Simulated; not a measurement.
# YSi (quartet): inputs that go wrong

1 input is run for YSi (quartet) as typed; the log has to tell whether the result can be used and what must change.

The runs use an electronic-structure code, Gaussian basis; the settings change from run to run.

## Step 1: What is computed

The geometry is a PBE0/def2-TZVP stationary point (not a proven minimum). No spin-orbit coupling is included. Elements past krypton take def2 core potentials. Outer-core shells of the metal stay frozen.

2 atoms, charge 0, spin multiplicity 4.

Atoms are counted from 1 here; the program's logs count them from 0.

Bond lengths: Y1–Si2 2.663 Å.

## Step 2: Input 1

in.yaml reads:

```yaml
crystal:
  periodic: [false, false, false]
  atoms:
    - {symbol: Y, position_ang: [0.000000, 0.000000, 0.000000]}
    - {symbol: Si, position_ang: [0.000000, 0.000000, 2.663000]}
basis:
  gaussian: {orbitals: def2-SVP}
magnetization: {spin_polarized: false, initial_magnetization: 3}
correlation: {method: fic_mrcisd_q, electrons: outside_noble_gas, diis_vectors: 2}
output: {forces: true}
```

Launch:

```
dft run in.yaml --threads 1 --pin off --events-out ev --progress --plain --max-ram 2393MiB
```

What it wrote:

```text
Error: "diis_vectors" apply only to coupled cluster; leave them out
```

It took 0.03 s on 1 thread of AMD EPYC 9R45, shared host.

What is wrong: The run was refused. It says: «"diis_vectors" apply only to coupled cluster». 

## Step 3: Summary

| input | level | ended | cause | time |
| --- | --- | --- | --- | --- |
| 1 | 'fic_mrcisd_q'/def2-SVP | refused | "diis_vectors" apply only to coupled cluster | 0.03 s |

1 refused.
